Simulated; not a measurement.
# LiC2: which structure is lowest, part 4 of 4

Aim: relax 2 candidate structures of LiC2 by the same steps and rank them by energy.

DFT PBE, scalar-relativistic, plane waves, PAW.

**8. Relaxing cell and atoms (candidate B)**

Contents of input.yaml:

```yaml
crystal:
  lattice:
    - [0.0, 2.6987205118, 2.6987205118]
    - [2.6987205118, 0.0, 2.6987205118]
    - [2.6987205118, 2.6987205118, 0.0]
  atoms:
    - { symbol: Li, position: [0.0, 0.0, 0.0] }
    - { symbol: Li, position: [0.25, 0.25, 0.25] }
    - { symbol: C, position: [0.625, 0.625, 0.125] }
    - { symbol: C, position: [0.625, 0.125, 0.625] }
    - { symbol: C, position: [0.625, 0.625, 0.625] }
    - { symbol: C, position: [0.125, 0.625, 0.625] }
basis:
  ecutwfc: 420
kpoints:
  mp_grid: { grid: [12, 12, 12] }
hamiltonian:
  xc: pbe
scf:
  occupations: { method: gaussian, width: 0.1 }
output:
  forces: true
  stress: true
  eigenvalues: true
relax:
  adjacent_minimum: "off"
  f_tol: 0.01
  max_steps: 80
  cell: { stress_tol: 0.05 }
```

Run with:

```sh
$ dft run input.yaml --threads 1 --pin off --max-ram 2560MiB --backend cpu --events-out ev --progress --plain --runs-dir out
```

The program printed:

```text
Warning: RAYON_NUM_THREADS=1 ignored (pool sized by the plan → 1); use --threads N
Engine: dft, aarch64-unknown-linux-gnu
Pseudopotentials: kind: paw
Pseudopotential: Li, paw, valence charge 3, recommended cutoff 420 eV (normal), Li.paw
Pseudopotential: C, paw, valence charge 4, recommended cutoff 420 eV (normal), C.paw
Functional definition: PBE
  parameter kappa = 0.804
  parameter beta = 0.06672455060314922
  exchange = pbe_x(kappa = kappa, mu = beta*pi^2/3)
  correlation = pbe_c(beta = beta)
Crystal: 6 atoms, lattice volume = 39.310 Å³
Basis set: ecut = 420 eV, 749 PW (Γ), exchange–correlation on 54×54×54 points (8 copies of the dense FFT grid, shifted against one another)
Bands: 17, of which v1, the nominal top of the filled ones, is band 11 counted from 1 (10 counted from 0)
Symmetry: 48 space group operations
Space group: Fd-3m (ITA 227), of the structure as read, at distance tolerance 3.4e-5 Å
k-points: 72 of 1728
Non-local potential: Li, projectors of the file, l = 0: 3, l = 1: 2, l = 2: 1
Non-local potential: C, projectors of the file, l = 0: 2, l = 1: 2, l = 2: 1
PAW form: soft (Blöchl's): semilocal exchange-correlation on the pseudo side does not see the compensation charge
PAW one-centre angular grid: Li, 110 points (default); XC on 64 Gauss nodes
PAW one-centre angular grid: C, 110 points (default); XC on 64 Gauss nodes
Initial density: superposition of atomic densities (neutral atoms: chi_scale 0, normalization atom), corrected by the library's trained network
Initial wavefunctions: pseudopotential atomic-orbital guess
Functional: x = pbe(κ = 0.804, μ = 0.2195149727645171), c = pbe(β = 0.06672455060314922)
SCF iter   1: F=—  HF=-1402.185214 eV  |F-HF|=—  |Δ(HF+E_count)|=         —  Δρ=8.01e-3  dr2=3.74e-2  ethr=1.77e-3  ⟨swp⟩=5.3  Hψ=5462  notcnv=0  defer=5
preconditioner: auto → Kerker (q_TF=auto, 2.477 Å⁻¹)  [metal: Δε(μ)=0.026 eV  Ē_g=12.207 eV  σ=0.100 eV  W_gap=0.15  n_scr=14 (ndim 8)  ℏωp=25.1 eV  f_vac=0.000  D(μ)=1.21/eV (n_scr^D=14)]
SCF iter   2: F=—  HF=-1402.176480 eV  |F-HF|=—  |Δ(HF+E_count)|=   8.73e-3  Δρ=4.55e-3  dr2=1.35e-2  ethr=1.70e-4  ⟨swp⟩=1.0  Hψ=1801  notcnv=0  defer=8
SCF iter   3: F=—  HF=-1402.172050 eV  |F-HF|=—  |Δ(HF+E_count)|=   4.43e-3  Δρ=9.02e-4  dr2=3.36e-4  ethr=6.13e-5  ⟨swp⟩=2.1  Hψ=1649  notcnv=0  defer=9
SCF iter   4: F=—  HF=-1402.171986 eV  |F-HF|=—  |Δ(HF+E_count)|=   6.39e-5  Δρ=1.73e-4  dr2=6.71e-6  ethr=1.53e-6  ⟨swp⟩=2.9  Hψ=2044  notcnv=0  defer=9
SCF iter   5: F=—  HF=-1402.172003 eV  |F-HF|=—  |Δ(HF+E_count)|=   1.75e-5  Δρ=6.00e-5  dr2=8.84e-7  ethr=3.05e-8  ⟨swp⟩=2.0  Hψ=1737  notcnv=0  defer=19
SCF iter   6: F=-1402.172003 eV  HF=-1402.172003 eV  |F-HF|=4.17e-9  |Δ(HF+E_count)|=   2.77e-7  Δρ=5.66e-6  dr2=5.13e-9  ethr=4.55e-10  ⟨swp⟩=6.0  Hψ=5392  notcnv=0
SCF 1 converged in 6 iterations: F = -1402.172003 eV  dr2 = 5.13e-9
relax step   1: F+E_penalty+E_count = -1402.17200337 eV  Δ(F+E_penalty+E_count) = +0.000e0 eV  max|allowed force component| = 3.469e-18 eV/Å  Δτ_max = 0.0000 Å  P = -2.017 GPa  Ω = 39.310 Å³  (6 SCF iters, dr2 threshold 1.00e-7 eV, accepted)
Crystal: 6 atoms, lattice volume = 39.122 Å³
Initial density: handed on by an earlier stage of this run
Initial wavefunctions: those handed on with the density
iter 1 solved again at ethr=1.52e-7 eV; its pass at ethr=3.10e-3 eV (dr2=3.34e-5 eV) is discarded
SCF iter   1: F=—  HF=-1402.174423 eV  |F-HF|=—  |Δ(HF+E_count)|=         —  Δρ=3.13e-4  dr2=3.25e-5  ethr=1.52e-7  ⟨swp⟩=1.7  Hψ=6952  notcnv=0
preconditioner: auto → Kerker (q_TF=auto, 2.479 Å⁻¹)  [metal: Δε(μ)=0.041 eV  Ē_g=12.246 eV  σ=0.100 eV  W_gap=0.23  n_scr=14 (ndim 8)  ℏωp=25.2 eV  f_vac=0.000  D(μ)=1.22/eV (n_scr^D=14)]
SCF iter   2: F=—  HF=-1402.174433 eV  |F-HF|=—  |Δ(HF+E_count)|=   1.03e-5  Δρ=1.81e-4  dr2=1.24e-5  ethr=1.48e-7  ⟨swp⟩=1.0  Hψ=1224  notcnv=0
SCF iter   3: F=-1402.174429 eV  HF=-1402.174429 eV  |F-HF|=1.92e-8  |Δ(HF+E_count)|=   3.77e-6  Δρ=3.09e-5  dr2=3.54e-7  ethr=2.73e-9  ⟨swp⟩=3.0  Hψ=4355  notcnv=0
SCF 2 converged in 3 iterations: F = -1402.174429 eV  dr2 = 3.54e-7
relax step   2: F+E_penalty+E_count = -1402.17442945 eV  Δ(F+E_penalty+E_count) = -2.426e-3 eV  max|allowed force component| = 3.180e-17 eV/Å  Δτ_max = 0.0000 Å  P = -1.301 GPa  Ω = 39.122 Å³  energy of the carried Pulay correction = +4.781e-4 eV  (3 SCF iters, dr2 threshold 6.00e-7 eV, accepted)
Crystal: 6 atoms, lattice volume = 38.785 Å³
iter 1 solved again at ethr=5.29e-7 eV; its pass at ethr=3.10e-3 eV (dr2=1.16e-4 eV) is discarded
SCF iter   1: F=—  HF=-1402.176649 eV  |F-HF|=—  |Δ(HF+E_count)|=         —  Δρ=5.71e-4  dr2=1.14e-4  ethr=5.29e-7  ⟨swp⟩=1.6  Hψ=7110  notcnv=0
preconditioner: auto → Kerker (q_TF=auto, 2.482 Å⁻¹)  [metal: Δε(μ)=0.039 eV  Ē_g=12.330 eV  σ=0.100 eV  W_gap=0.22  n_scr=14 (ndim 8)  ℏωp=25.3 eV  f_vac=0.000  D(μ)=1.22/eV (n_scr^D=14)]
SCF iter   2: F=—  HF=-1402.176644 eV  |F-HF|=—  |Δ(HF+E_count)|=   5.17e-6  Δρ=3.33e-4  dr2=4.47e-5  ethr=5.17e-7  ⟨swp⟩=1.0  Hψ=1224  notcnv=0
SCF iter   3: F=—  HF=-1402.176630 eV  |F-HF|=—  |Δ(HF+E_count)|=   1.34e-5  Δρ=6.13e-5  dr2=1.31e-6  ethr=2.03e-7  ⟨swp⟩=2.2  Hψ=1749  notcnv=0
SCF iter   4: F=-1402.176630 eV  HF=-1402.176630 eV  |F-HF|=2.71e-8  |Δ(HF+E_count)|=   2.08e-8  Δρ=1.05e-5  dr2=6.65e-8  ethr=2.73e-9  ⟨swp⟩=5.0  Hψ=4937  notcnv=0
SCF 3 converged in 4 iterations: F = -1402.176630 eV  dr2 = 6.65e-8
relax step   3: F+E_penalty+E_count = -1402.17663047 eV  Δ(F+E_penalty+E_count) = -2.201e-3 eV  max|allowed force component| = 3.489e-17 eV/Å  Δτ_max = 0.0000 Å  P = +0.033 GPa  Ω = 38.785 Å³  energy of the carried Pulay correction = +1.340e-3 eV  (4 SCF iters, dr2 threshold 6.00e-7 eV, accepted)
Initial wavefunctions: pseudopotential atomic-orbital guess (no wavefunctions were taken with the density)
iter 1 solved again at ethr=1.20e-7 eV; its pass at ethr=3.10e-3 eV (dr2=2.65e-5 eV) is discarded
SCF iter   1: F=—  HF=-1402.175338 eV  |F-HF|=—  |Δ(HF+E_count)|=         —  Δρ=5.35e-5  dr2=1.68e-7  ethr=1.20e-7  ⟨swp⟩=2.7  Hψ=8234  notcnv=0
preconditioner: auto → Kerker (q_TF=auto, 2.482 Å⁻¹)  [metal: Δε(μ)=0.039 eV  Ē_g=12.331 eV  σ=0.100 eV  W_gap=0.22  n_scr=14 (ndim 8)  ℏωp=25.3 eV  f_vac=0.000  D(μ)=1.22/eV (n_scr^D=14)]
SCF iter   2: F=—  HF=-1402.175353 eV  |F-HF|=—  |Δ(HF+E_count)|=   1.55e-5  Δρ=2.92e-5  dr2=5.93e-8  ethr=7.65e-10  ⟨swp⟩=2.4  Hψ=2020  notcnv=0
SCF iter   3: F=—  HF=-1402.175354 eV  |F-HF|=—  |Δ(HF+E_count)|=   1.65e-7  Δρ=2.08e-6  dr2=2.70e-9  ethr=2.70e-10  ⟨swp⟩=2.0  Hψ=1877  notcnv=0
SCF iter   4: F=—  HF=-1402.175354 eV  |F-HF|=—  |Δ(HF+E_count)|=  5.88e-10  Δρ=6.31e-7  dr2=9.20e-11  ethr=1.23e-11  ⟨swp⟩=2.0  Hψ=2002  notcnv=0
SCF iter   5: F=-1402.175354 eV  HF=-1402.175354 eV  |F-HF|=8.41e-12  |Δ(HF+E_count)|=  7.05e-12  Δρ=2.56e-7  dr2=1.00e-11  ethr=1.00e-12  ⟨swp⟩=4.0  Hψ=3428  notcnv=0
SCF 4 converged in 5 iterations: F = -1402.175354 eV  dr2 = 1.00e-11
relax step   4: F+E_penalty+E_count = -1402.17535366 eV  Δ(F+E_penalty+E_count) = +1.277e-3 eV  max|allowed force component| = 3.180e-17 eV/Å  Δτ_max = 0.0000 Å  P = -0.002 GPa  Ω = 38.785 Å³  stress off target by 2.05e-3 GPa  SCF on the basis re-selected at this cell (its energy is not comparable with the rows above)  (5 SCF iters)
basis re-selected at this cell: Δ(F+E_penalty+E_count) = +1.277e-3 eV, ΔP = -0.035 GPa vs the last step (what re-selecting the basis moved, of the pressure what is left beyond the Pulay correction that the steps carried, after the strain that the cell walked since its last selection, with what the two solves' SCF thresholds leave and, on support functions, any second-order correction that the steps lacked; it is no measure of the basis error at this ecutwfc). This SCF's stress stands 2.05e-3 GPa from its target on what of the cell is left free (relax.cell.stress_tol is 5.00e-2 GPa) and its largest allowed force component is 3.18e-17 eV/Å (relax.f_tol is 1.00e-2 eV/Å): within both
SCF converged after 5 iterations
Free energy (F): -1402.175354 eV
Harris-Foulkes:  -1402.175354 eV  (|F-HF|=8.41e-12)
Internal energy: -1402.169271 eV  (E = F + TS)
E sigma→0 (E₀):  -1402.172313 eV
Entropy (-TS):   -0.006082 eV (-1.014 meV/atom)
Fermi energy:    10.742800 eV
--- Per-component energies (eV) ---
  E_band       = -87.965180
  E_kinetic    = 387.233443
  E_local      = -387.003188  (includes V_loc(G=0)·N_el)
  E_nonlocal   = 42.044362
  E_hartree    = 91.008942
  E_xc         = -213.400484
  E_vxc        = -265.807336  (∫ρ·V_xc dr)
  E_paw        = -434.567247  (= ΣΔE_a)
  E_vpaw       = -46.450418  (= ΣTr[D̂ρ^β])
  E_aug_tail   = 0.000058  (compensation charges beyond the density's cutoff)
  E_ewald      = -887.485157
  E_smearing   = -0.006082  (= −TS)
  E_closure    = -0.000000  (closes the sum)
  Σ components = -1402.175354   (vs F -1402.175354, Δ=0.00e0)
--- Forces (eV/Å), atoms counted from 1 ---
  atom   1  Li     0.00000000     0.00000000     0.00000000
  atom   2  Li    -0.00000000    -0.00000000    -0.00000000
  atom   3  C      0.00000000     0.00000000     0.00000000
  atom   4  C     -0.00000000     0.00000000    -0.00000000
  atom   5  C      0.00000000     0.00000000     0.00000000
  atom   6  C     -0.00000000     0.00000000     0.00000000
  max |Σ_I F_I| component: 6.94e-18 eV/Å
--- Stress (GPa, compression-positive) ---
       -0.002055      -0.000000      -0.000000
       -0.000000      -0.002055       0.000000
       -0.000000      -0.000000      -0.002055
  P = ⅓ Tr σ = -0.0021 GPa (-0.021 kbar)
--- Band table (eV; the first three rows and the last of 72) ---
  k-point 0: bands = ["-35.6068", "-35.3926", "-7.9433", "0.0961", "4.0273", "4.0273", "4.0273", "4.5934", "4.5934", "4.5934", "7.5471", "7.5471", "16.1495", "16.1495", "16.1495", "16.3988", "18.3405"]
  k-point 1: bands = ["-35.6039", "-35.3952", "-7.8831", "-0.1469", "3.2512", "3.7247", "3.7247", "4.9162", "4.9162", "5.6655", "7.5395", "7.5395", "16.2474", "16.4455", "16.4455", "16.5220", "18.1090"]
  k-point 2: bands = ["-35.5956", "-35.4026", "-7.7058", "-0.8216", "2.6339", "3.3315", "3.3315", "5.2590", "5.2590", "7.1151", "7.6822", "7.6822", "16.3005", "17.0716", "17.1750", "17.1750", "17.4818"]
  k-point 71: bands = ["-35.4963", "-35.4963", "-5.0328", "-5.0328", "0.2047", "0.2047", "5.3596", "5.3596", "8.0157", "8.0157", "12.1091", "12.1091", "13.2206", "13.2206", "17.0767", "17.0767", "18.0639"]
--- Relaxed structure (3 steps of the walk, 3 accepted, 1 SCFs on fresh bases) ---
  F+E_penalty+E_count = -1402.17535366 eV   max|allowed force component| = 3.180e-17 eV/Å   (the final SCF, on the basis selected at the relaxed cell)
  cell:  # Å, volume = 38.7854 Å³
    - [2.189417670384824e-34, 2.6866592079484066, 2.6866592079484066]
    - [2.6866592079484066, 3.503068272615719e-35, 2.6866592079484066]
    - [2.6866592079484066, 2.6866592079484066, -1.9903797003498398e-35]
  atoms:
    - { symbol: Li, position: [-2.626418587437938e-35, 2.5183960642721405e-35, 4.878242941317063e-35] }
    - { symbol: Li, position: [0.25, 0.25, 0.25] }
    - { symbol: C, position: [0.625, 0.625, 0.1250000000000001] }
    - { symbol: C, position: [0.625, 0.1250000000000001, 0.625] }
    - { symbol: C, position: [0.625, 0.625, 0.625] }
    - { symbol: C, position: [0.1250000000000001, 0.625, 0.625] }
```

It took 14 s on 1 thread of Arm Neoverse V1, shared host; peak memory 0.33 GiB.

The steps of the relaxation:

| step | energy from step 1 (eV/cell) | largest force component (eV/Å) | pressure (GPa) | volume (Å³) |
| --- | --- | --- | --- | --- |
| 1 | 0.0000 | 0.0000 | -2.02 | 39.31 |
| 2 | -0.0024 | 0.0000 | -1.30 | 39.12 |
| 3 | -0.0046 | 0.0000 | 0.03 | 38.79 |
| 4 | -0.0034 | 0.0000 | 0.00 | 38.79 |

Step 1 is the start. Step 4 repeats the geometry before it on a plane-wave basis chosen anew for that cell, so its energy need not be comparable with the rows above.

Lengths and angles in the start's conventional setting:

|  | before | after | change |
| --- | --- | --- | --- |
| a (Å) | 5.397 | 5.373 | -0.4 % |
| b (Å) | 5.397 | 5.373 | -0.4 % |
| c (Å) | 5.397 | 5.373 | -0.4 % |
| volume (Å³/atom) | 6.55 | 6.46 | -1.3 % |
| shortest distance (Å) | 1.908 | 1.900 | -0.4 % |
| space group (0.01 Å) | Fd-3m | Fd-3m | same |

The run keeps the 48 symmetry operations of the start, so it could not have lowered the symmetry.

**9. Changed: xc rpbe, ecutwfc left out**

Contents of input.yaml:

```yaml
crystal:
  lattice:
    - [0.0, 2.6866592079, 2.6866592079]
    - [2.6866592079, 0.0, 2.6866592079]
    - [2.6866592079, 2.6866592079, 0.0]
  atoms:
    - { symbol: Li, position: [0.0, 0.0, 0.0] }
    - { symbol: Li, position: [0.25, 0.25, 0.25] }
    - { symbol: C, position: [0.625, 0.625, 0.125] }
    - { symbol: C, position: [0.625, 0.125, 0.625] }
    - { symbol: C, position: [0.625, 0.625, 0.625] }
    - { symbol: C, position: [0.125, 0.625, 0.625] }
kpoints:
  mp_grid: { grid: [12, 12, 12] }
hamiltonian:
  xc: rpbe
scf:
  occupations: { method: gaussian, width: 0.1 }
output:
  forces: true
  eigenvalues: true
  stress: true
```

Run with:

```sh
$ dft run input.yaml --threads 1 --pin off --max-ram 2560MiB --backend cpu --events-out ev --progress --plain --runs-dir out
```

The program printed, cut to the lines that bear on the results:

```text
Warning: RAYON_NUM_THREADS=1 ignored (pool sized by the plan → 1); use --threads N
[...]
[... 3 set-up lines as earlier in the session ...]
Functional definition: RPBE
[...]
Crystal: 6 atoms, lattice volume = 38.785 Å³
[...]
  atom   6  C      0.00000000     0.00000000     0.00000000
[...]
--- Stress (GPa, compression-positive) ---
        4.468531       0.000000       0.000000
        0.000000       4.468531      -0.000000
        0.000000       0.000000       4.468531
  P = ⅓ Tr σ = 4.4685 GPa (44.685 kbar)
--- Band table (eV; the first three rows and the last of 72) ---
  k-point 0: bands = ["-35.6835", "-35.4761", "-7.9066", "0.2039", "4.1383", "4.1383", "4.1383", "4.6344", "4.6344", "4.6344", "7.6566", "7.6566", "16.3811", "16.3811", "16.3811", "16.5611", "18.5170"]
[...]
```

Run time: 3.3 s. Hardware: 1 thread of Arm Neoverse V1, shared host; peak memory 0.31 GiB.

```csv
run,ending,energy change,pressure (GPa),gap (eV),force (eV/Å),cycles,time
step 8,converged,-,0.0,0.00,0.00,-,14 s
variant,converged,not comparable,4.5,0.00,0.00,6,3.3 s
```

After a change of functional the difference of the totals has no physical meaning; the pressure goes from 0.0 to 4.5 GPa. At this fixed cell a higher pressure means that this functional prefers a larger volume than the reference.

**10. Ranking**

The summary covers parts 1 to 4. Changes of volume or cell count from the first structure of part 1.

Formation energies count from the elements, computed with the same settings in runs not shown here.

| candidate | start | space group at the end | atoms | volume (Å³/atom) | energy above the lowest (meV/atom) | gap on the mesh (eV) | formation energy (eV/atom) |
| --- | --- | --- | --- | --- | --- | --- | --- |
| A | VNi2 type (Immm, No. 71) | I4/mmm | 3 | 7.44 | 0.0 | 0.00 | +1.539 |
| B | SiS2 type (I-42d, No. 122) | Fd-3m | 6 | 6.46 | 291.0 | 0.00 | +1.830 |

The lowest is A, in I4/mmm; B follows 291 meV/atom higher. Other structures, not tried here, may lie lower. Candidate A, B ended in another space group than at the start: Immm to I4/mmm, I-42d to Fd-3m. The lowest formation energy here, +1.54 eV/atom, is positive, so the elements lie lower than the structures tried; another structure of the compound can lie lower.
